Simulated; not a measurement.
# NO on graphene monolayer: molecular dynamics

Aim: see how the atoms of the slab or sheet move when hot. The start is relaxed first. Runs: 90 steps of 6 fs under a Langevin thermostat at 500 K; 60 steps of 9 fs under a Nosé-Hoover thermostat at 750 K. The slab cell is 4×4, 1 layer thick, and the adsorbate is set down on it by hand.

Program: an electronic-structure code. Level of theory: DFT LDA, plane waves, PAW, scalar-relativistic, collinear spin. These are calculated values, not measurements.

### 1 The system as given

The cell holds 34 atoms (C32NO): a = 9.864 Å, b = 9.864 Å, c = 11.000 Å, α = 90.00°, β = 90.00°, γ = 120.00°.

Its coordinates follow in the input file.

### 2 Preparing the start

File input.yaml:

```yaml
crystal:
  lattice:
    - [9.864, 0.0, 0.0]
    - [-4.932, 8.542475, 0.0]
    - [0.0, 0.0, 11.0]
  atoms:
    - { symbol: C, position: [0.0, 0.0, 0.0909091] }
    - { symbol: C, position: [0.1666667, 0.0833333, 0.0909091] }
    - { symbol: C, position: [0.0, 0.25, 0.0909091] }
    - { symbol: C, position: [0.1666667, 0.3333333, 0.0909091] }
    - { symbol: C, position: [0.0, 0.5, 0.0909091] }
    - { symbol: C, position: [0.1666667, 0.5833333, 0.0909091] }
    - { symbol: C, position: [0.0, 0.75, 0.0909091] }
    - { symbol: C, position: [0.1666667, 0.8333333, 0.0909091] }
    - { symbol: C, position: [0.25, 0.0, 0.0909091] }
    - { symbol: C, position: [0.4166667, 0.0833333, 0.0909091] }
    - { symbol: C, position: [0.25, 0.25, 0.0909091] }
    - { symbol: C, position: [0.4166667, 0.3333333, 0.0909091] }
    - { symbol: C, position: [0.25, 0.5, 0.0909091] }
    - { symbol: C, position: [0.4166667, 0.5833333, 0.0909091] }
    - { symbol: C, position: [0.25, 0.75, 0.0909091] }
    - { symbol: C, position: [0.4166667, 0.8333333, 0.0909091] }
    - { symbol: C, position: [0.5, 0.0, 0.0909091] }
    - { symbol: C, position: [0.6666667, 0.0833333, 0.0909091] }
    - { symbol: C, position: [0.5, 0.25, 0.0909091] }
    - { symbol: C, position: [0.6666667, 0.3333333, 0.0909091] }
    - { symbol: C, position: [0.5, 0.5, 0.0909091] }
    - { symbol: C, position: [0.6666667, 0.5833333, 0.0909091] }
    - { symbol: C, position: [0.5, 0.75, 0.0909091] }
    - { symbol: C, position: [0.6666667, 0.8333333, 0.0909091] }
    - { symbol: C, position: [0.75, 0.0, 0.0909091] }
    - { symbol: C, position: [0.9166667, 0.0833333, 0.0909091] }
    - { symbol: C, position: [0.75, 0.25, 0.0909091] }
    - { symbol: C, position: [0.9166667, 0.3333333, 0.0909091] }
    - { symbol: C, position: [0.75, 0.5, 0.0909091] }
    - { symbol: C, position: [0.9166667, 0.5833333, 0.0909091] }
    - { symbol: C, position: [0.75, 0.75, 0.0909091] }
    - { symbol: C, position: [0.9166667, 0.8333333, 0.0909091] }
    - { symbol: "N", position: [-0.0004187, 0.2554666, 0.2263636], spin: 1.0 }
    - { symbol: O, position: [-0.0004187, 0.2554666, 0.3336364] }
magnetization:
  spin_polarized: true
basis:
  ecutwfc: 420.0
kpoints:
  mp_grid: { grid: [1, 1, 1] }
hamiltonian:
  xc: lda
scf:
  occupations: { method: fermi_dirac, width: 0.05 }
  lower_state_search: "off"
relax:
  f_tol: 0.08
  max_steps: 25
  adjacent_minimum: "off"
output:
  write_density: true
  write_potential: true
  elf: true
  volumetric_format: npy
```

On the command line:

```
$ dft run input.yaml --threads 2 --pin off --max-ram 5120MiB --backend cpu --events-out ev --progress --plain --runs-dir out
```

The program printed, shortened:

```text
Warning: RAYON_NUM_THREADS=2 ignored (pool sized by the plan → 2); use --threads N
[...]
Pseudopotentials: kind: paw
Pseudopotential: C, paw, valence charge 4, recommended cutoff 420 eV (normal), C.paw
Pseudopotential: N, paw, valence charge 5, recommended cutoff 420 eV (normal), N.paw
Pseudopotential: O, paw, valence charge 6, recommended cutoff 420 eV (normal), O.paw
Functional definition: SPW92
[...]
Crystal: 34 atoms, lattice volume = 926.893 Å³
Basis set: ecut = 420 eV, 18157 PW (Γ)
Bands: 104, of which v1, the nominal top of the filled ones, is band 70 counted from 1 (69 counted from 0)
Symmetry: 1 space group operations
Space group: P1 (ITA 1), of the structure as read, at distance tolerance 9.8e-5 Å
[...]
relax step   9: F+E_penalty+E_count = -8700.21831239 eV  Δ(F+E_penalty+E_count) = -1.882e-2 eV  max|allowed force component| = 3.577e-1 eV/Å  Δτ_max = 0.2000 Å  (12 SCF iters, dr2 threshold 3.57e-5 eV, accepted)
[...]
relax step  13: F+E_penalty+E_count = -8700.23939702 eV  Δ(F+E_penalty+E_count) = -3.568e-3 eV  max|allowed force component| = 2.189e-1 eV/Å  Δτ_max = 0.0648 Å  (11 SCF iters, dr2 threshold 4.56e-5 eV, accepted)
[...]
relax step  15: F+E_penalty+E_count = -8700.23656722 eV  Δ(F+E_penalty+E_count) = +7.002e-3 eV  max|allowed force component| = 1.045e0 eV/Å  Δτ_max = 0.1044 Å  (13 SCF iters, dr2 threshold 2.33e-5 eV, rejected (line search))
relax step  16: F+E_penalty+E_count = -8700.24529045 eV  Δ(F+E_penalty+E_count) = -1.721e-3 eV  max|allowed force component| = 3.218e-2 eV/Å  Δτ_max = 0.0522 Å  (18 SCF iters, accepted)
```

### 3 The log goes on: start relaxed

Output, continued, shortened:

```text
relax step  17: F+E_penalty+E_count = -8700.24413389 eV  Δ(F+E_penalty+E_count) = +1.157e-3 eV  max|allowed force component| = 5.101e-1 eV/Å  Δτ_max = 0.0975 Å  (16 SCF iters, rejected (line search))
[...]
relax step  20: F+E_penalty+E_count = -8700.24626010 eV  Δ(F+E_penalty+E_count) = -2.735e-4 eV  max|allowed force component| = 5.118e-3 eV/Å  Δτ_max = 0.0214 Å  (9 SCF iters, dr2 threshold 2.83e-5 eV, accepted)
[...]
WARN: The output density's exchange-correlation potential varies sharply where the density is thin. Do not read a vacuum level from v_tot or v_xc, or from such a field of the output density. On a cell that repeats whose density bears no net charge and no dipole along the vacuum's axis use [...]
    - { symbol: C, position: [0.9135608410473341, 0.32940496114641277, 0.08544788934602526] }
    - { symbol: C, position: [0.7469202022321298, 0.49605547065640465, 0.08586489689800823] }
    - { symbol: C, position: [0.9136045045431698, 0.579385740428431, 0.08580679943471935] }
    - { symbol: C, position: [0.7469136958356957, 0.7460539071342992, 0.0859057907609461] }
    - { symbol: C, position: [0.9135884391492056, 0.8293741029174816, 0.08592103129528479] }
    - { symbol: N, position: [0.06790835716991746, 0.3740669871893737, 0.3341157493803789] }
    - { symbol: O, position: [0.030139868580532136, 0.26334063827426846, 0.39039835295159675] }
```

Wall time 6.7 min (2 threads of Arm Neoverse N1, shared host); peak memory 0.94 GiB.

The steps of the relaxation:

| step | energy from step 1 (eV/cell) | largest force component (eV/Å) |
| --- | --- | --- |
| 1 | 0.0000 | 3.8376 |
| 2 | -1.0927 | 4.9028 |
| 3 | -2.1272 | 5.7351 |
| 4 | -3.4585 | 3.7887 |
| 5 | -4.0688 | 2.7150 |
| 6 | -4.3059 | 0.7919 |
| 7 | -4.4110 | 0.8062 |
| 8 | -4.4608 | 0.3903 |
| 9 | -4.4796 | 0.3577 |
| 10 | -4.4913 | 0.2261 |
| 11x | -4.4685 | 1.7453 |
| 12 | -4.4971 | 0.3381 |
| 13 | -4.5007 | 0.2189 |
| 14 | -4.5049 | 0.2359 |
| 15x | -4.4979 | 1.0447 |
| 16 | -4.5066 | 0.0322 |
| 17x | -4.5054 | 0.5101 |
| 18 | -4.5071 | 0.1256 |
| 19 | -4.5073 | 0.1681 |
| 20 | -4.5075 | 0.0051 |
| 21 | -4.5076 | 0.0024 |

Step 1 is the start. Step 21 solves the same geometry again. 3 steps were tried and not accepted (marked x).

The atom that moved most is N33, by 1.56 Å.

(Continued in part 2 of 4.)
